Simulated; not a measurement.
# Chromium, beta-Sn type under BLYP: structure, energy and stiffness, part 3 of 3

What does BLYP give for chromium in the beta-Sn type structure? We relax it, solve it on a dense k-mesh, then scale the cell to 7 volumes from 88 to 112 % of the relaxed one and try a fit of the equation of state. The start is ferromagnetic. The k-meshes are 14×14×10 for the relaxation; 24×24×13 for the dense run; 17×17×9 for the volumes.

DFT, BLYP, plane waves (420 eV) with PAW, scalar-relativistic. Earlier steps stand in the parts before.

### 8 At 104 % of the relaxed volume

Contents of input.yaml:

```yaml
crystal:
  lattice:
    - [-1.7875310304, 1.7874163897, 1.221495278]
    - [1.7874163897, -1.7875310304, 1.221495278]
    - [2.8959347982, 2.8959347982, -1.2217052427]
  atoms:
    - { symbol: Cr, position: [0.9999965904, 3.4096e-06, 1.0], spin: 1.5 }
    - { symbol: Cr, position: [0.7500034096, 0.2499965904, 0.5], spin: 1.5 }
hamiltonian:
  xc: blyp
  pseudopotentials:
    kind: paw
    paw:
      Cr: "pseudopotentials/Cr.paw"
basis:
  ecutwfc: 420
  fft_grid_basis: typed
kpoints:
  mp_grid: { grid: [17, 17, 9], shift: [0, 0, 0] }
magnetization:
  spin_polarized: true
scf:
  occupations: { method: fermi_dirac, width: 0.05 }
  lower_state_search: "off"
output:
  stress: true
  write_density: true
  write_potential: true
  elf: true
  volumetric_format: npy
```

The log of the run, cut to the lines that bear on the results:

```text
Warning: RAYON_NUM_THREADS=2 ignored (pool sized by the plan → 2); use --threads N
[...]
Pseudopotentials: kind: paw
Pseudopotential: Cr, paw, valence charge 14, recommended cutoff 420 eV (normal), <dir>
Functional definition: BLYP
[...]
Crystal: 2 atoms, lattice volume = 25.291 Å³
Basis set: ecut = 420 eV, 493 PW (Γ), exchange–correlation on 40×40×60 points (8 copies of the dense FFT grid, shifted against one another)
Bands: 20, of which v1, the nominal top of the filled ones, is band 14 counted from 1 (13 counted from 0)
Symmetry: 4 space group operations
[...]
WARN: the starting moments were not kept: the SCF closed with an absolute magnetisation of 1.9e-6 μB, where they sum to 3 μB in size (2 sites). That is at most 0.1 of that sum. Measured as dr2_m measures the in/out step, that magnetisation stands 8.6e-13 eV from none, at or under the [...]
Spin contamination: 0.0000 ħ² per cell (⟨S²⟩ above its minimum at these occupations)
Per-site moments (μB) at R_I (Å): [(-2.4099179157263413e-8, 1.0077336065691151), (-2.4099178829664226e-8, 1.0077336065691151)]
Free energy (F): -6768.798966 eV
[...]
E sigma→0 (E₀):  -6768.791458 eV
Entropy (-TS):   -0.015017 eV (-7.508 meV/atom)
Fermi energy:    17.799737 eV
[...]
--- Stress (GPa, compression-positive) ---
       -8.037747      -0.235850       0.005471
       -0.235850      -8.037747       0.005471
        0.005471       0.005471      -7.942632
  P = ⅓ Tr σ = -8.0060 GPa (-80.060 kbar)
--- Band table (eV; the first three rows and the last of 1386) ---
[... band rows left out ...]
[...]
```

Run time: 19 s. Hardware: 2 threads of AMD EPYC 9R45 (Zen 5), shared host; peak memory 0.78 GiB.

### 9 At 108 % of the relaxed volume

input.yaml: that of step 8 with these lines changed.

```diff
@@ -2,5 +2,5 @@
   lattice:
-    - [-1.7875310304, 1.7874163897, 1.221495278]
-    - [1.7874163897, -1.7875310304, 1.221495278]
-    - [2.8959347982, 2.8959347982, -1.2217052427]
+    - [-1.8101604078, 1.8100443158, 1.2369588852]
+    - [1.8100443158, -1.8101604078, 1.2369588852]
+    - [2.9325960926, 2.9325960926, -1.2371715079]
   atoms:
@@ -26,5 +26 @@
   stress: true
-  write_density: true
-  write_potential: true
-  elf: true
-  volumetric_format: npy
```

The log of the run, cut to the lines that bear on the results:

```text
Warning: RAYON_NUM_THREADS=2 ignored (pool sized by the plan → 2); use --threads N
[...]
[... 3 set-up lines as earlier in the session ...]
[...]
Crystal: 2 atoms, lattice volume = 26.264 Å³
Basis set: ecut = 420 eV, 517 PW (Γ), exchange–correlation on 40×40×60 points (8 copies of the dense FFT grid, shifted against one another)
Bands: 20, of which v1, the nominal top of the filled ones, is band 14 counted from 1 (13 counted from 0)
[... 1 set-up line as earlier in the session ...]
[...]
WARN: the starting moments were not kept: the SCF closed with an absolute magnetisation of 3.0e-6 μB, where they sum to 3 μB in size (2 sites). That is at most 0.1 of that sum. Measured as dr2_m measures the in/out step, that magnetisation stands 2.2e-12 eV from none, at or under the [...]
Magnetization: 0.0000 μB (14.0000 up, 14.0000 down)
Absolute magnetization: 0.0000 μB (∫|ρ↑−ρ↓|, with the PAW one-centre terms)
Spin contamination: 0.0000 ħ² per cell (⟨S²⟩ above its minimum at these occupations)
Per-site moments (μB) at R_I (Å): [(-1.1265825029863259e-7, 1.020491082537208), (-1.1265825045910642e-7, 1.020491082537208)]
Free energy (F): -6768.729961 eV
[...]
E sigma→0 (E₀):  -6768.722176 eV
Entropy (-TS):   -0.015571 eV (-7.785 meV/atom)
Fermi energy:    17.026515 eV
[...]
--- Stress (GPa, compression-positive) ---
      -14.519366      -0.548592       0.006618
       -0.548592     -14.519366       0.006618
        0.006618       0.006618     -14.442401
  P = ⅓ Tr σ = -14.4937 GPa (-144.937 kbar)
```

Wall time 18 s (2 threads of AMD EPYC 9R45 (Zen 5), shared host); peak memory 0.8 GiB.

### 10 At 112 % of the relaxed volume

input.yaml: that of step 9 with these lines changed.

```diff
@@ -2,5 +2,5 @@
   lattice:
-    - [-1.8101604078, 1.8100443158, 1.2369588852]
-    - [1.8100443158, -1.8101604078, 1.2369588852]
-    - [2.9325960926, 2.9325960926, -1.2371715079]
+    - [-1.8322377105, 1.8321202026, 1.2520452364]
+    - [1.8321202026, -1.8322377105, 1.2520452364]
+    - [2.9683629846, 2.9683629846, -1.2522604524]
   atoms:
```

The log of the run, cut to the lines that bear on the results:

```text
Warning: RAYON_NUM_THREADS=2 ignored (pool sized by the plan → 2); use --threads N
[...]
[... 3 set-up lines as earlier in the session ...]
[...]
Crystal: 2 atoms, lattice volume = 27.237 Å³
Basis set: ecut = 420 eV, 535 PW (Γ), exchange–correlation on 40×40×60 points (8 copies of the dense FFT grid, shifted against one another)
Bands: 20, of which v1, the nominal top of the filled ones, is band 14 counted from 1 (13 counted from 0)
[... 1 set-up line as earlier in the session ...]
[...]
WARN: the starting moments were not kept: the SCF closed with an absolute magnetisation of 3.9e-6 μB, where they sum to 3 μB in size (2 sites). That is at most 0.1 of that sum. Measured as dr2_m measures the in/out step, that magnetisation stands 3.5e-12 eV from none, at or under the [...]
Magnetization: 0.0000 μB (14.0000 up, 14.0000 down)
Absolute magnetization: 0.0000 μB (∫|ρ↑−ρ↓|, with the PAW one-centre terms)
Spin contamination: 0.0000 ħ² per cell (⟨S²⟩ above its minimum at these occupations)
Per-site moments (μB) at R_I (Å): [(-3.0478852978793697e-7, 1.0329373223046159), (-3.0478852995773806e-7, 1.0329373223046159)]
Free energy (F): -6768.625493 eV
[...]
E sigma→0 (E₀):  -6768.617421 eV
Entropy (-TS):   -0.016144 eV (-8.072 meV/atom)
Fermi energy:    16.307876 eV
[...]
--- Stress (GPa, compression-positive) ---
      -19.747258      -0.819927       0.007449
       -0.819927     -19.747258       0.007449
        0.007449       0.007449     -19.694278
  P = ⅓ Tr σ = -19.7296 GPa (-197.296 kbar)
```

Wall time 19 s (2 threads of AMD EPYC 9R45 (Zen 5), shared host); peak memory 0.81 GiB.

### 11 Energy and pressure against volume

The cell was scaled evenly, with its shape and the fractional positions fixed.

```tsv
V (Å³/atom)	E − E₀ (meV/atom)	P from the stress (GPa)	P from the fit (GPa)
10.700	151.2	37.19	37.20
11.187	62.1	22.11	22.05
11.673	14.3	9.90	9.84
12.159	0.0	0.01	-0.04
12.646	12.7	-8.01	-8.04
13.132	47.3	-14.49	-14.54
13.618	99.7	-19.73	-19.81
```

A third-order Birch-Murnaghan fit gives V₀ = 12.157 Å³/atom, B₀ = 222 GPa and B₀′ = 4.2; it misses no point by more than 0.03 meV/atom.

### 12 Summary of results

What follows sums up all 3 parts.

| quantity | value |
| --- | --- |
| space group (spins left aside) | Fddd (No. 70) |
| conventional cell | a = 2.411 Å, b = 4.990 Å, c = 8.084 Å |
| volume | 12.159 Å³/atom |
| shortest distance | 2.411 Å |
| gap on the mesh | none (levels filled in part) |
| magnetic state | non-magnetic |
| relative to bcc, antiferromagnetic | +189 meV/atom |
| V₀, B₀, B₀′ | 12.157 Å³/atom, 222 GPa, 4.2 |

What this shows: From the guessed start the volume shrank by 3.4 % in 21 steps. The cell has left its prototype: it ends as Fddd. What follows belongs to that structure, not to the type named at the start. The mesh has less symmetry than the lattice, which may have let the distortion in. Against the reference form of chromium (bcc, antiferromagnetic, computed apart with the same settings) it stands 189 meV/atom higher; part of this is magnetic energy, as this run has no moments. The moments die out: the run ends non-magnetic. No gap shows: it is a metal or semimetal at this level. B₀ comes out at 222 GPa; letting shape and positions relax at each volume could only lower it.
